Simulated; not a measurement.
# Hg2Ru: one candidate structure, part 2 of 2

Aim: relax Hg2Ru from this start, cubic Laves (C15) type (Fd-3m, No. 227), and see where it ends.

DFT PBE, scalar-relativistic, plane waves, PAW. Earlier steps stand in the parts before.

## 4. The relaxation

File input.yaml:

```yaml
crystal:
  lattice:
    - [0.0, 3.9028142629, 3.9028142629]
    - [3.9028142629, 0.0, 3.9028142629]
    - [3.9028142629, 3.9028142629, 0.0]
  atoms:
    - { symbol: Hg, position: [0.125, 0.125, 0.125] }
    - { symbol: Hg, position: [0.625, 0.125, 0.125] }
    - { symbol: Hg, position: [0.125, 0.125, 0.625] }
    - { symbol: Hg, position: [0.125, 0.625, 0.125] }
    - { symbol: Ru, position: [0.5, 0.5, 0.5] }
    - { symbol: Ru, position: [0.75, 0.75, 0.75] }
basis:
  ecutwfc: 420
kpoints:
  mp_grid: { grid: [8, 8, 8] }
hamiltonian:
  xc: pbe
scf:
  occupations: { method: gaussian, width: 0.1 }
output:
  forces: true
  stress: true
  eigenvalues: true
relax:
  adjacent_minimum: "off"
  f_tol: 0.01
  max_steps: 80
  cell: { stress_tol: 0.05 }
```

Launch:

```
$ dft run input.yaml --threads 1 --pin off --max-ram 2560MiB --backend cpu --events-out ev --progress --plain --runs-dir out
```

Log:

```text
Warning: RAYON_NUM_THREADS=1 ignored (pool sized by the plan → 1); use --threads N
Engine: dft, aarch64-unknown-linux-gnu
Pseudopotentials: kind: paw
Pseudopotential: Hg, paw, valence charge 20, recommended cutoff 420 eV (normal), Hg.paw
Pseudopotential: Ru, paw, valence charge 16, recommended cutoff 420 eV (normal), Ru.paw
Functional definition: PBE
  parameter kappa = 0.804
  parameter beta = 0.06672455060314922
  exchange = pbe_x(kappa = kappa, mu = beta*pi^2/3)
  correlation = pbe_c(beta = beta)
Crystal: 6 atoms, lattice volume = 118.895 Å³
Basis set: ecut = 420 eV, 2277 PW (Γ), exchange–correlation on 80×80×80 points (8 copies of the dense FFT grid, shifted against one another)
Bands: 68, of which v1, the nominal top of the filled ones, is band 56 counted from 1 (55 counted from 0)
Symmetry: 48 space group operations
Space group: Fd-3m (ITA 227), of the structure as read, at distance tolerance 4.9e-5 Å
k-points: 29 of 512
Non-local potential: Hg, projectors of the file, l = 0: 3, l = 1: 2, l = 2: 2, l = 3: 1
Non-local potential: Ru, projectors of the file, l = 0: 3, l = 1: 2, l = 2: 2, l = 3: 1
PAW form: soft (Blöchl's): semilocal exchange-correlation on the pseudo side does not see the compensation charge
PAW one-centre angular grid: Hg, 590 points (default); XC on 64 Gauss nodes
PAW one-centre angular grid: Ru, 590 points (default); XC on 64 Gauss nodes
Initial density: superposition of atomic densities (neutral atoms: chi_scale 0, normalization atom), corrected by the library's trained network
Initial wavefunctions: pseudopotential atomic-orbital guess
Functional: x = pbe(κ = 0.804, μ = 0.2195149727645171), c = pbe(β = 0.06672455060314922)
SCF iter   1: F=—  HF=-67004.794487 eV  |F-HF|=—  |Δ(HF+E_count)|=         —  Δρ=6.12e-3  dr2=1.34e-1  ethr=1.77e-3  ⟨swp⟩=5.8  Hψ=6744  notcnv=0  defer=14
preconditioner: auto → Kerker (q_TF=auto, 2.701 Å⁻¹)  [metal: Δε(μ)=0.010 eV  Ē_g=9.989 eV  σ=0.100 eV  W_gap=0.05  n_scr=50 (ndim 8)  ℏωp=27.2 eV  f_vac=0.000  D(μ)=13.32/eV (n_scr^D=168)]
SCF iter   2: F=—  HF=-67004.786469 eV  |F-HF|=—  |Δ(HF+E_count)|=   8.02e-3  Δρ=3.43e-3  dr2=5.07e-2  ethr=1.20e-4  ⟨swp⟩=1.0  Hψ=2291  notcnv=0  defer=29
SCF iter   3: F=—  HF=-67004.778702 eV  |F-HF|=—  |Δ(HF+E_count)|=   7.77e-3  Δρ=7.52e-4  dr2=1.38e-3  ethr=4.53e-5  ⟨swp⟩=1.8  Hψ=1941  notcnv=0  defer=29
SCF iter   4: F=—  HF=-67004.778341 eV  |F-HF|=—  |Δ(HF+E_count)|=   3.61e-4  Δρ=2.27e-4  dr2=1.30e-4  ethr=1.23e-6  ⟨swp⟩=2.1  Hψ=3344  notcnv=0  defer=29
SCF iter   5: F=—  HF=-67004.778309 eV  |F-HF|=—  |Δ(HF+E_count)|=   3.18e-5  Δρ=6.22e-5  dr2=4.82e-6  ethr=1.16e-7  ⟨swp⟩=2.0  Hψ=2760  notcnv=0  defer=29
SCF iter   6: F=—  HF=-67004.778307 eV  |F-HF|=—  |Δ(HF+E_count)|=   2.08e-6  Δρ=1.80e-5  dr2=7.11e-7  ethr=4.31e-9  ⟨swp⟩=2.3  Hψ=2679  notcnv=0  defer=29
SCF iter   7: F=-67004.778307 eV  HF=-67004.778307 eV  |F-HF|=1.89e-9  |Δ(HF+E_count)|=   3.93e-9  Δρ=2.60e-6  dr2=7.73e-9  ethr=8.93e-11  ⟨swp⟩=8.1  Hψ=9375  notcnv=0
SCF 1 converged in 7 iterations: F = -67004.778307 eV  dr2 = 7.73e-9
relax step   1: F+E_penalty+E_count = -67004.77830695 eV  Δ(F+E_penalty+E_count) = +0.000e0 eV  max|allowed force component| = 7.710e-18 eV/Å  Δτ_max = 0.0000 Å  P = -0.011 GPa  Ω = 118.895 Å³  (7 SCF iters, dr2 threshold 1.00e-7 eV, accepted)
Initial density: handed on by an earlier stage of this run
Initial wavefunctions: pseudopotential atomic-orbital guess (no wavefunctions were taken with the density)
iter 1 solved again at ethr=1.45e-7 eV; its pass at ethr=3.10e-3 eV (dr2=1.62e-4 eV) is discarded
SCF iter   1: F=—  HF=-67004.778305 eV  |F-HF|=—  |Δ(HF+E_count)|=         —  Δρ=2.48e-6  dr2=6.14e-9  ethr=1.45e-7  ⟨swp⟩=3.0  Hψ=11976  notcnv=0
eigensolver tolerance schedule: the retry pair's looser diagonalisation over-reported the residual by 26364.57 of it (diagonalisation noise at an unbounded share of the residual, at the tolerance the schedule requests for it); recorded, not acted on — ethr = c·dr2/N_el stays at c = 1.0e-1
preconditioner: auto → Kerker (q_TF=auto, 2.701 Å⁻¹)  [metal: Δε(μ)=0.002 eV  Ē_g=9.950 eV  σ=0.100 eV  W_gap=0.01  n_scr=50 (ndim 8)  ℏωp=27.2 eV  f_vac=0.000  D(μ)=13.52/eV (n_scr^D=168)]
SCF iter   2: F=—  HF=-67004.778307 eV  |F-HF|=—  |Δ(HF+E_count)|=   2.31e-6  Δρ=1.66e-6  dr2=3.01e-9  ethr=5.48e-12  ⟨swp⟩=3.0  Hψ=4685  notcnv=0
SCF iter   3: F=—  HF=-67004.778307 eV  |F-HF|=—  |Δ(HF+E_count)|=  7.86e-10  Δρ=4.48e-7  dr2=2.74e-10  ethr=2.68e-12  ⟨swp⟩=2.0  Hψ=2259  notcnv=0
iter 4 did not close the SCF: its close was put off for the readings that it lacked (scf_convergence_deferred on its scf_iter line)
SCF iter   4: F=-67004.778307 eV  HF=-67004.778307 eV  |F-HF|=1.46e-11  |Δ(HF+E_count)|=  5.82e-11  Δρ=1.81e-7  dr2=4.20e-11  ethr=1.00e-12  ⟨swp⟩=1.1  Hψ=1975  notcnv=0
iter 5 did not close the SCF: its close was put off for the readings that it lacked (scf_convergence_deferred on its scf_iter line)
SCF iter   5: F=-67004.778307 eV  HF=-67004.778307 eV  |F-HF|=1.46e-11  |Δ(HF+E_count)|=  4.37e-11  Δρ=4.83e-8  dr2=2.62e-12  ethr=1.00e-12  ⟨swp⟩=1.0  Hψ=1972  notcnv=0
iter 6 did not close the SCF: its close was put off for the readings that it lacked (scf_convergence_deferred on its scf_iter line)
SCF iter   6: F=-67004.778307 eV  HF=-67004.778307 eV  |F-HF|=2.91e-11  |Δ(HF+E_count)|=  1.46e-11  Δρ=1.01e-8  dr2=9.13e-14  ethr=1.00e-12  ⟨swp⟩=1.0  Hψ=1972  notcnv=0
iter 7 did not close the SCF: its close was put off for the readings that it lacked (scf_convergence_deferred on its scf_iter line)
SCF iter   7: F=-67004.778307 eV  HF=-67004.778307 eV  |F-HF|=4.37e-11  |Δ(HF+E_count)|=  2.91e-11  Δρ=3.91e-9  dr2=8.55e-15  ethr=1.00e-12  ⟨swp⟩=1.0  Hψ=1972  notcnv=0
SCF iter   8: F=-67004.778307 eV  HF=-67004.778307 eV  |F-HF|=1.46e-11  |Δ(HF+E_count)|=  2.91e-11  Δρ=1.90e-9  dr2=2.31e-15  ethr=1.00e-12  ⟨swp⟩=2.0  Hψ=4233  notcnv=0
SCF 2 converged in 8 iterations: F = -67004.778307 eV  dr2 = 2.31e-15
relax step   2: F+E_penalty+E_count = -67004.77830696 eV  Δ(F+E_penalty+E_count) = -3.740e-9 eV  max|allowed force component| = 4.048e-18 eV/Å  Δτ_max = 0.0000 Å  P = -0.011 GPa  Ω = 118.895 Å³  stress off target by 1.13e-2 GPa  SCF on the basis re-selected at this cell (its energy is not comparable with the rows above)  (8 SCF iters)
basis re-selected at this cell: Δ(F+E_penalty+E_count) = -3.740e-9 eV, ΔP = -0.000 GPa vs the last step (what re-selecting the basis moved, of the pressure what is left beyond the Pulay correction that the steps carried, after the strain that the cell walked since its last selection, with what the two solves' SCF thresholds leave and, on support functions, any second-order correction that the steps lacked; it is no measure of the basis error at this ecutwfc). This SCF's stress stands 1.13e-2 GPa from its target on what of the cell is left free (relax.cell.stress_tol is 5.00e-2 GPa) and its largest allowed force component is 4.05e-18 eV/Å (relax.f_tol is 1.00e-2 eV/Å): within both
SCF converged after 8 iterations
Free energy (F): -67004.778307 eV
Harris-Foulkes:  -67004.778307 eV  (|F-HF|=1.46e-11)
Internal energy: -67004.710697 eV  (E = F + TS)
E sigma→0 (E₀):  -67004.744502 eV
Entropy (-TS):   -0.067610 eV (-11.268 meV/atom)
Fermi energy:    17.186048 eV
--- Per-component energies (eV) ---
  E_band       = -1671.997598
  E_kinetic    = 3440.492149
  E_local      = -12916.660135  (includes V_loc(G=0)·N_el)
  E_nonlocal   = 981.051312
  E_hartree    = 5275.181950
  E_xc         = -1259.288181
  E_vxc        = -1523.181520  (∫ρ·V_xc dr)
  E_paw        = -46697.897800  (= ΣΔE_a)
  E_vpaw       = -2204.066489  (= ΣTr[D̂ρ^β])
  E_aug_tail   = 0.003184  (compensation charges beyond the density's cutoff)
  E_ewald      = -15827.593176
  E_smearing   = -0.067610  (= −TS)
  E_closure    = 0.000000  (closes the sum)
  Σ components = -67004.778307   (vs F -67004.778307, Δ=0.00e0)
--- Forces (eV/Å), atoms counted from 1 ---
  atom   1  Hg    -0.00000000    -0.00000000     0.00000000
  atom   2  Hg    -0.00000000     0.00000000    -0.00000000
  atom   3  Hg    -0.00000000    -0.00000000     0.00000000
  atom   4  Hg    -0.00000000     0.00000000     0.00000000
  atom   5  Ru    -0.00000000     0.00000000     0.00000000
  atom   6  Ru    -0.00000000     0.00000000     0.00000000
  max |Σ_I F_I| component: 1.04e-17 eV/Å
--- Stress (GPa, compression-positive) ---
       -0.011322       0.000000       0.000000
        0.000000      -0.011322       0.000000
        0.000000       0.000000      -0.011322
  P = ⅓ Tr σ = -0.0113 GPa (-0.113 kbar)
--- Band table (eV; the first three rows and the last of 29) ---
  k-point 0: bands = ["-98.2134", "-98.2030", "-98.2030", "-98.2030", "-54.5694", "-54.5646", "-46.9085", "-46.7458", "-46.7458", "-46.7458", "-46.6370", "-46.6370", "-46.5986", "-46.5986", "-46.5986", "-46.5638", "-46.5638", "-46.5638", "-24.5886", "-24.5886", "-24.5886", "-24.5632", "-24.5632", "-24.5632", "5.9269", "7.8521", "7.8521", "7.8521", "8.4810", "8.4810", "8.5557", "9.1432", "9.1432", "9.1432", "10.5904", "10.5904", "10.5904", "10.6497", "10.6497", "10.6497", "10.6689", "10.6689", "11.8962", "11.8962", "11.8962", "15.0983", "15.0983", "15.2201", "15.2828", "15.2828", "15.2828", "15.8456", "15.8456", "15.8456", "17.2074", "17.2074", "19.1051", "19.1051", "19.1051", "19.3743", "19.3743", "19.3743", "20.0060", "22.3567", "22.4073", "22.4073", "23.2237", "23.2237"]
  k-point 1: bands = ["-98.2132", "-98.2033", "-98.2030", "-98.2030", "-54.5693", "-54.5647", "-46.9032", "-46.7476", "-46.7443", "-46.7443", "-46.6358", "-46.6358", "-46.6023", "-46.5990", "-46.5990", "-46.5662", "-46.5662", "-46.5638", "-24.5890", "-24.5890", "-24.5883", "-24.5636", "-24.5629", "-24.5629", "6.0324", "7.8819", "7.9185", "7.9185", "8.5221", "8.5221", "8.6527", "9.1383", "9.1850", "9.1850", "10.5076", "10.5286", "10.5286", "10.5873", "10.6402", "10.6402", "10.6470", "10.6470", "11.6904", "11.6904", "11.8962", "14.2533", "15.1292", "15.1292", "15.1819", "15.3625", "15.3625", "15.8596", "15.8596", "16.3584", "17.1869", "17.1869", "18.4932", "18.8823", "18.8823", "19.7114", "19.7114", "19.8189", "20.8244", "21.7202", "21.7202", "22.0583", "24.1178", "24.1968"]
  k-point 2: bands = ["-98.2124", "-98.2041", "-98.2030", "-98.2030", "-54.5689", "-54.5651", "-46.8891", "-46.7530", "-46.7406", "-46.7406", "-46.6323", "-46.6323", "-46.6114", "-46.6004", "-46.6004", "-46.5722", "-46.5722", "-46.5638", "-24.5896", "-24.5896", "-24.5875", "-24.5645", "-24.5622", "-24.5622", "6.3099", "7.9840", "8.0747", "8.0747", "8.6689", "8.6689", "8.8992", "9.1767", "9.3130", "9.3130", "10.1176", "10.3132", "10.3132", "10.5798", "10.6093", "10.6093", "10.6330", "10.6330", "11.1893", "11.1893", "11.8961", "12.8084", "15.1269", "15.1613", "15.1613", "15.5914", "15.5914", "15.8959", "15.8959", "16.7646", "17.1506", "17.1506", "17.7320", "18.7048", "18.7048", "19.7055", "19.7055", "20.4848", "21.2732", "21.6585", "21.6585", "23.3450", "25.4872", "25.5637"]
  k-point 28: bands = ["-98.2082", "-98.2082", "-98.2030", "-98.2030", "-54.5670", "-54.5670", "-46.8171", "-46.8171", "-46.7242", "-46.7242", "-46.6292", "-46.6292", "-46.6127", "-46.6127", "-46.5919", "-46.5919", "-46.5797", "-46.5797", "-24.5927", "-24.5927", "-24.5760", "-24.5760", "-24.5593", "-24.5593", "7.7988", "7.7988", "8.4963", "8.4963", "9.1347", "9.1347", "9.1606", "9.1606", "9.6831", "9.6831", "9.7561", "9.7561", "10.0741", "10.0741", "10.2775", "10.2775", "10.5178", "10.5178", "10.6412", "10.6412", "11.2754", "11.2754", "13.6256", "13.6256", "15.8974", "15.8974", "16.0580", "16.0580", "16.7528", "16.7528", "17.0040", "17.0040", "17.0110", "17.0110", "19.7647", "19.7647", "20.0715", "20.0715", "24.0876", "24.0876", "25.0568", "25.0568", "25.7796", "25.7796"]
--- Relaxed structure (1 steps of the walk, 1 accepted, 1 SCFs on fresh bases) ---
  F+E_penalty+E_count = -67004.77830696 eV   max|allowed force component| = 4.048e-18 eV/Å   (the final SCF, on the basis selected at the relaxed cell)
  cell:  # Å, volume = 118.8950 Å³
    - [0.0, 3.9028142629, 3.9028142629]
    - [3.9028142629, 0.0, 3.9028142629]
    - [3.9028142629, 3.9028142629, 0.0]
  atoms:
    - { symbol: Hg, position: [0.125, 0.125, 0.125] }
    - { symbol: Hg, position: [0.6250000000000001, 0.125, 0.12499999999999994] }
    - { symbol: Hg, position: [0.125, 0.125, 0.6250000000000001] }
    - { symbol: Hg, position: [0.125, 0.6250000000000001, 0.12499999999999994] }
    - { symbol: Ru, position: [0.5, 0.5, 0.5] }
    - { symbol: Ru, position: [0.7500000000000001, 0.7500000000000001, 0.7500000000000001] }
```

Wall time 28 s (1 thread of Arm Neoverse V2, shared host); peak memory 0.49 GiB.

The steps of the relaxation:

```csv
step,E - E(step 1) (eV/cell),largest force component (eV/Å),pressure (GPa),volume (Å³)
1,0.0000,0.0000,-0.01,118.89
2,0.0000,0.0000,-0.01,118.89
```

Step 1 is the start. Step 2 repeats the geometry before it on a plane-wave basis chosen anew for that cell, so its energy need not be comparable with the rows above.

Lengths and angles in the start's conventional setting:

|  | before | after | change |
| --- | --- | --- | --- |
| a (Å) | 7.806 | 7.806 | 0.0 % |
| b (Å) | 7.806 | 7.806 | 0.0 % |
| c (Å) | 7.806 | 7.806 | 0.0 % |
| volume (Å³/atom) | 19.82 | 19.82 | 0.0 % |
| shortest distance (Å) | 2.760 | 2.760 | 0.0 % |
| space group (0.01 Å) | Fd-3m | Fd-3m | same |

Forces and stress were held to the start's 48 operations: a distortion of lower symmetry was not tested.

## 5. Changed: xc r2scan, ecutwfc left out

Changes to input.yaml since step 4:

```diff
@@ -12,4 +12,2 @@
     - { symbol: Ru, position: [0.75, 0.75, 0.75] }
-basis:
-  ecutwfc: 420
 kpoints:
@@ -17,3 +15,3 @@
 hamiltonian:
-  xc: pbe
+  xc: r2scan
 scf:
@@ -22,4 +20,4 @@
   forces: true
+  eigenvalues: true
   stress: true
-  eigenvalues: true
 relax:
```

Launch:

```
$ dft run input.yaml --threads 1 --pin off --max-ram 2560MiB --backend cpu --events-out ev --progress --plain --runs-dir out
```

Log (excerpt; [...] marks lines left out):

```text
Warning: RAYON_NUM_THREADS=1 ignored (pool sized by the plan → 1); use --threads N
[...]
Pseudopotentials: kind: paw
Pseudopotential: Hg, paw, valence charge 20, recommended cutoff 500 eV (meta_gga), Hg.paw
Pseudopotential: Ru, paw, valence charge 16, recommended cutoff 500 eV (meta_gga), Ru.paw
Functional definition: r2SCAN
[...]
Crystal: 6 atoms, lattice volume = 118.895 Å³
Basis set: ecut = 500 eV, 2975 PW (Γ), exchange–correlation on 180×180×180 points (64 copies of the dense FFT grid, shifted against one another)
Bands: 68, of which v1, the nominal top of the filled ones, is band 56 counted from 1 (55 counted from 0)
Symmetry: 48 space group operations
Space group: Fd-3m (ITA 227), of the structure as read, at distance tolerance 4.9e-5 Å
k-points: 29 of 512
[...]
  P = ⅓ Tr σ = -0.0108 GPa (-0.108 kbar)
--- Band table (eV; the first three rows and the last of 29) ---
[...]
--- Relaxed structure (4 steps of the walk, 3 accepted, 1 SCFs on fresh bases) ---
  F+E_penalty+E_count = -67086.20461254 eV   max|allowed force component| = 3.007e-17 eV/Å   (the final SCF, on the basis selected at the relaxed cell)
  cell:  # Å, volume = 115.3772 Å³
    - [1.2738429801622009e-34, 3.8639370939303497, 3.8639370939303497]
    - [3.8639370939303497, -1.0190743785174214e-34, 3.8639370939303497]
    - [3.8639370939303497, 3.8639370939303497, 1.9107645123358462e-35]
  atoms:
    - { symbol: Hg, position: [0.12499999999999999, 0.12499999999999999, 0.12499999999999999] }
    - { symbol: Hg, position: [0.6249999999999999, 0.125, 0.125] }
    - { symbol: Hg, position: [0.12499999999999999, 0.12499999999999999, 0.6249999999999999] }
    - { symbol: Hg, position: [0.125, 0.6249999999999999, 0.125] }
    - { symbol: Ru, position: [0.49999999999999994, 0.49999999999999994, 0.49999999999999994] }
    - { symbol: Ru, position: [0.7499999999999999, 0.7499999999999999, 0.7499999999999999] }
```

It took 2.3 min on 1 thread of Arm Neoverse V2, shared host; peak memory 0.9 GiB.

| run | ending | energy change | pressure (GPa) | gap (eV) | force (eV/Å) | cycles | time |
| --- | --- | --- | --- | --- | --- | --- | --- |
| step 4 | converged | - | 0.0 | 0.00 | 0.00 | - | 28 s |
| variant | converged | not comparable | 0.0 | 0.00 | 0.00 | - | 2.3 min |

Total energies don't compare across a change of functional; the final volume goes from 118.90 to 115.38 Å³. The cutoff changed too. Cost: 2.3 min against 28 s.

## 6. Results

The summary covers parts 1 to 2. Changes of volume or cell count from the first structure of part 1.

Formation energies count from the elements, computed with the same settings in runs not shown here.

| quantity | value |
| --- | --- |
| cell (conventional) | a = 7.806 Å, b = 7.806 Å, c = 7.806 Å, α = 90.00°, β = 90.00°, γ = 90.00° |
| space group | Fd-3m (No. 227) |
| volume | 19.82 Å³/atom |
| gap on the mesh | none (metal) |
| formation energy from the elements | +1.067 eV/atom |

**Reading.** The space group stayed Fd-3m, and from the first guess the volume went from 21.22 to 19.82 Å³/atom. The formation energy of +1.07 eV/atom is positive, so the elements lie lower than this structure; another structure of the compound can lie lower. Spin-orbit coupling is left out for Hg.
